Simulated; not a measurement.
C3H8Ge, SMILES C=[CH][GeH2][CH3]: vertical energies of changing the electron count, run with an electronic-structure code through its Python package.

Script `c3h8ge_ip.py`:
```python
'''Vertical ionisation energy of C3H8Ge.'''

import dft as az
from ase import Atoms

BASIS_SET = 'def2-SVPD'
XC = 'r2scan'


def single_point(molecule, charge=0, unpaired=0):
    calc = molecule.calculation().basis(gaussian=BASIS_SET).functional(XC).accuracy('high')
    if charge:
        calc = calc.charge(charge)
    if unpaired:
        calc = calc.spin('collinear', total=unpaired)
    report = calc.run().report
    if report['published_state_doubts']:
        print('  doubts:', report['published_state_doubts'])
    return report['free_energy_ev']


def main() -> None:
    atoms = Atoms(['C', 'C', 'Ge', 'C', 'H', 'H', 'H', 'H', 'H', 'H', 'H', 'H'], positions=[
        (-1.2796, 1.4278, -0.3911),
        (-0.5122, 1.1665, 0.6018),
        (0.1052, -0.6253, 0.8222),
        (1.2161, -1.1528, -0.7437),
        (-1.6441, 0.7053, -1.1269),
        (-1.6864, 2.5056, -0.5256),
        (-0.1718, 1.9414, 1.3057),
        (-1.0246, -1.5689, 1.027),
        (1.0652, -0.6684, 2.1216),
        (1.9993, -0.4707, -0.8627),
        (0.4702, -1.1265, -1.6086),
        (1.5398, -2.1891, -0.5857),
    ])
    geometry = az.Crystal.molecule_from_ase(atoms)

    # delta-SCF style differences, no relaxation
    parent = single_point(geometry, 0, 0)
    cation = single_point(geometry, 1, 1)
    print(f'E(N)   = {parent:.5f} eV')
    print(f'E(N-1) = {cation:.5f} eV  (1 unpaired)')
    print(f'vertical ionisation energy {cation - parent:.3f} eV')


if __name__ == '__main__':
    main()
```

What does it cost to change the electron count at this fixed geometry?

At this unrelaxed geometry removing an electron costs 9.65 eV.

The output:

```console
$ python c3h8ge_ip.py
E(N)   = -59746.98009 eV
E(N-1) = -59737.33315 eV  (1 unpaired)
vertical ionisation energy 9.647 eV
```

Reading the output:
- The settings weren't tested for convergence.
- The geometry is a force-field or estimated start, not a minimum of this method, and the basis set is short of its limit. All parts are taken at fixed geometry, without zero-point energy. At an unrelaxed start these energies can be a whole eV from those at the minimum, and a small affinity can change sign.
- It ran for 2.2 min on 1 thread of Arm Neoverse V1 (shared host), peak memory 1.1 GiB.
